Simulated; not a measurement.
# MgSc: the cost of one run

Computed with an electronic-structure code (DFT PBE, scalar-relativistic, plane waves, PAW, unless a step's input says otherwise).

1 further run of the same task is left out (it didn't finish).

## Step 1: The starting structure

It takes space group Pm-3m (No. 221, cubic). The conventional cell has a = 3.596 Å, b = 3.596 Å, c = 3.596 Å, α = 90.00°, β = 90.00°, γ = 90.00°. Around Mg (site symmetry m-3m) lie 8 Sc at 3.11 Å. Sc (site symmetry m-3m) has 8 Mg at 3.11 Å as nearest neighbours.

As a file:

```cif
data_structure
_symmetry_space_group_name_H-M 'Pm-3m'
_symmetry_Int_Tables_number 221
_cell_length_a 3.5965
_cell_length_b 3.5965
_cell_length_c 3.5965
_cell_angle_alpha 90.000
_cell_angle_beta 90.000
_cell_angle_gamma 90.000
_cell_volume 46.52
loop_
_atom_site_label
_atom_site_type_symbol
_atom_site_symmetry_multiplicity
_atom_site_Wyckoff_symbol
_atom_site_fract_x
_atom_site_fract_y
_atom_site_fract_z
_atom_site_occupancy
Mg1 Mg 1 a 0.00000 0.00000 0.00000 1
Sc1 Sc 1 b 0.50000 0.50000 0.50000 1
```

The structure comes from the Materials Project (structure only).

## Step 2: A random distortion, cell strained

What differs from the listed cell: strain xx, yy, zz, yz, xz, xy = -1.5, -2.8, -5.2, -0.5, -1.4, +0.2 %; atoms moved by 0.06 Å root mean square, at most 0.06 Å.

input.yaml reads:

```yaml
crystal:
  lattice:
    - [3.5420728973, 0.0073367605, -0.0503862819]
    - [0.0073367605, 3.4953549956, -0.0168673563]
    - [-0.0503862819, -0.0168673563, 3.410802427]
  atoms:
    - { symbol: Mg, position: [-0.0094398611, -0.0031058394, -0.0134021002] }
    - { symbol: Sc, position: [0.5094398611, 0.5031058394, 0.5134021002] }
basis:
  ecutwfc: 420
kpoints:
  mp_grid: { grid: [10, 10, 12] }
hamiltonian:
  xc: pbe
scf:
  occupations: { method: gaussian, width: 0.1 }
output:
  forces: true
  stress: true
  eigenvalues: true
  populations: true
```

Launch:

```bash
dft run input.yaml --threads 1 --pin off --max-ram 1331MiB --backend cpu --events-out ev --progress --plain --runs-dir out
```

**Question.** How long does this run take on 1 thread of an x86-64 CPU, shared host, and how much memory does it need?

About 74 s, with a peak of 0.68 GiB.
